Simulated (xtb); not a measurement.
# GeP2H6F4 (trans-Ge(PH3)2F4): GFN2-xTB

Aim: a geometry optimisation of GeP2H6F4 (trans-Ge(PH3)2F4). 

The calculation is run with xtb 6.7.1.

1 further run of the same task is left out (set aside as unsound or not needed).

## (1) Starting point

The species is GeP2H6F4 (13 atoms), meant as a singlet with charge 0. SMILES: `[F][Ge]([F])([F])([F])(<-[PH3])<-[PH3]`. All atoms were displaced at random from a relaxed shape. The run starts from this shape.

Bond lengths: Ge1–P2 2.465 Å, Ge1–P6 2.591 Å, Ge1–F10 1.786 Å, Ge1–F11 1.758 Å, Ge1–F12 1.881 Å, Ge1–F13 1.771 Å, P2–H3 1.504 Å, P2–H4 1.459 Å, P2–H5 1.382 Å, P6–H7 1.436 Å, P6–H8 1.395 Å, P6–H9 1.377 Å. Some angles: P2–Ge1–P6 178.0°, P2–Ge1–F10 93.4°, P2–Ge1–F11 93.3°, P2–Ge1–F12 89.8°, P2–Ge1–F13 89.8°, P6–Ge1–F10 88.4°, P6–Ge1–F11 84.9°, P6–Ge1–F12 91.1°, P6–Ge1–F13 89.3°, F10–Ge1–F11 173.1°.

## (2) A geometry optimisation at GFN2-xTB

Contents of xcontrol:

```
$opt
   hessian=swart
$end
```

Contents of geom.xyz:

```xyz
13

Ge    -0.010870    -0.002490     0.057240
P     -0.022640    -0.046950     2.522190
H      0.427100     1.129230     3.345210
H      0.832070    -1.042480     3.161310
H     -1.128150    -0.264720     3.321830
P     -0.082040     0.005260    -2.533030
H      1.130350     0.293400    -3.245980
H     -0.901190     0.898180    -3.224610
H     -0.276230    -1.134180    -3.281230
F      1.770680    -0.077170    -0.040850
F     -1.765410     0.022640    -0.050730
F      0.096660     1.875070     0.097580
F      0.019070    -1.772580     0.030330
```

Started as:

```sh
$ xtb --input xcontrol --opt tight --gfn 2 --parallel 1 -- geom.xyz > xtb.out 2> xtb.err
```

Log:

```text
* xtb version 6.7.1
[...]
          :  # basis functions                  52          :
[...]
          :  # electrons                        48          :
[...]
          :  Hamiltonian                  GFN2-xTB          :
[...]
          :  net charge                          0          :
          :  unpaired electrons                  0          :
[...]
   *** convergence criteria satisfied after 12 iterations ***
[...]
   *** GEOMETRY OPTIMIZATION CONVERGED AFTER 28 ITERATIONS ***
[...]
   *** convergence criteria satisfied after 3 iterations ***
[...]
         ::                     SUMMARY                     ::
         :::::::::::::::::::::::::::::::::::::::::::::::::::::
         :: total energy             -29.073362715836 Eh    ::
         :: gradient norm              0.000356942938 Eh/a0 ::
         :: HOMO-LUMO gap              5.381647499461 eV    ::
         ::.................................................::
         :: SCC energy               -29.143693213928 Eh    ::
         :: -> isotropic ES            0.071951674742 Eh    ::
         :: -> anisotropic ES          0.002821020324 Eh    ::
         :: -> anisotropic XC         -0.001397804100 Eh    ::
         :: -> dispersion             -0.009718000648 Eh    ::
         :: repulsion energy           0.070330498092 Eh    ::
         :: add. restraining           0.000000000000 Eh    ::
         :: total charge              -0.000000000000 e     ::
         :::::::::::::::::::::::::::::::::::::::::::::::::::::
[...]
        24        2.0000           -0.4362365             -11.8706 (HOMO)
        25                         -0.2384646              -6.4890 (LUMO)
[...]
     #   Z          covCN         q      C6AA      α(0)
     1  32 Ge       4.539     0.504   161.176    22.781
     2  15 P        3.779     0.179   152.541    22.186
     3   1 H        0.977     0.071     2.070     2.248
     4   1 H        0.977     0.073     2.051     2.238
     5   1 H        0.977     0.071     2.070     2.248
     6  15 P        3.774     0.177   152.606    22.191
     7   1 H        0.977     0.071     2.068     2.247
     8   1 H        0.977     0.072     2.059     2.242
     9   1 H        0.977     0.071     2.064     2.245
    10   9 F        0.713    -0.323    12.593     4.190
    11   9 F        0.713    -0.321    12.577     4.188
    12   9 F        0.713    -0.320    12.566     4.186
    13   9 F        0.713    -0.324    12.608     4.193
[...]
     #   Z sym  total        # sym  WBO       # sym  WBO       # sym  WBO
 ---------------------------------------------------------------------------
     1  32 Ge   4.393 --    12 F    0.862    11 F    0.860    10 F    0.857
                            13 F    0.855     2 P    0.397     6 P    0.394
     2  15 P    3.397 --     4 H    0.938     5 H    0.935     3 H    0.935
                             1 Ge   0.397
     3   1 H    0.995 --     2 P    0.935
     4   1 H    0.995 --     2 P    0.938
     5   1 H    0.995 --     2 P    0.935
     6  15 P    3.392 --     9 H    0.937     8 H    0.937     7 H    0.936
                             1 Ge   0.394
     7   1 H    0.995 --     6 P    0.936
     8   1 H    0.995 --     6 P    0.937
     9   1 H    0.995 --     6 P    0.937
    10   9 F    1.123 --     1 Ge   0.857
[...]
molecular dipole:
                 x           y           z       tot (Debye)
 q only:        0.019      -0.047       0.001
   full:        0.024      -0.061       0.003       0.166
molecular quadrupole (traceless):
[...]
          | TOTAL ENERGY              -29.073362715836 Eh   |
          | GRADIENT NORM               0.000356942938 Eh/α |
          | HOMO-LUMO GAP               5.381647499461 eV   |
           -------------------------------------------------
[...]
```

Standard error:

```text
normal termination of xtb
```

It took 0.45 s on 1 thread of Intel Xeon at 2.70GHz, shared host.

The path in brief:

```csv
step,energy from the first frame kept (eV)
0,0.0000
2,-0.3143
4,-0.3353
6,-0.3439
8,-0.3472
10,-0.3487
12,-0.3498
14,-0.3507
16,-0.3513
18,-0.3517
20,-0.3521
22,-0.3523
24,-0.3524
26,-0.3524
27,-0.3525
```

After the run. Bond lengths: Ge1–P2 2.587 Å, Ge1–P6 2.595 Å, Ge1–F10 1.789 Å, Ge1–F11 1.787 Å, Ge1–F12 1.786 Å, Ge1–F13 1.791 Å, P2–H3 1.381 Å, P2–H4 1.380 Å, P2–H5 1.381 Å, P6–H7 1.381 Å, P6–H8 1.381 Å, P6–H9 1.381 Å. Some angles: P2–Ge1–P6 178.7°, P2–Ge1–F10 89.1°, P2–Ge1–F11 91.4°, P2–Ge1–F12 91.2°, P2–Ge1–F13 88.3°, P6–Ge1–F10 90.4°, P6–Ge1–F11 89.1°, P6–Ge1–F12 90.0°, P6–Ge1–F13 90.4°, F10–Ge1–F11 179.5°.

## (3) Summary of results

Level: GFN2-xTB.

| quantity | value |
| --- | --- |
| total energy at the end | -29.07336 Eh |
| dipole moment | 0.17 D |
| HOMO energy | -11.87 eV |
| LUMO energy | -6.49 eV |
| HOMO–LUMO gap | 5.38 eV |
| dispersion energy | -25.51 kJ/mol |
| mean polarisability (D4 model) | 97.4 bohr³ |

**Reading.** At the final geometry: Bond lengths: Ge1–P2 2.587 Å, Ge1–P6 2.595 Å, Ge1–F10 1.789 Å, Ge1–F11 1.787 Å, Ge1–F12 1.786 Å, Ge1–F13 1.791 Å, P2–H3 1.381 Å, P2–H4 1.380 Å, P2–H5 1.381 Å, P6–H7 1.381 Å, P6–H8 1.381 Å, P6–H9 1.381 Å. Some angles: P2–Ge1–P6 178.7°, P2–Ge1–F10 89.1°, P2–Ge1–F11 91.4°, P2–Ge1–F12 91.2°, P2–Ge1–F13 88.3°, P6–Ge1–F10 90.4°, P6–Ge1–F11 89.1°, P6–Ge1–F12 90.0°, P6–Ge1–F13 90.4°, F10–Ge1–F11 179.5°. The optimisation took 28 steps and changed the energy by -0.352 eV. Mulliken charges run from -0.32 on F13 to +0.50 on Ge1.
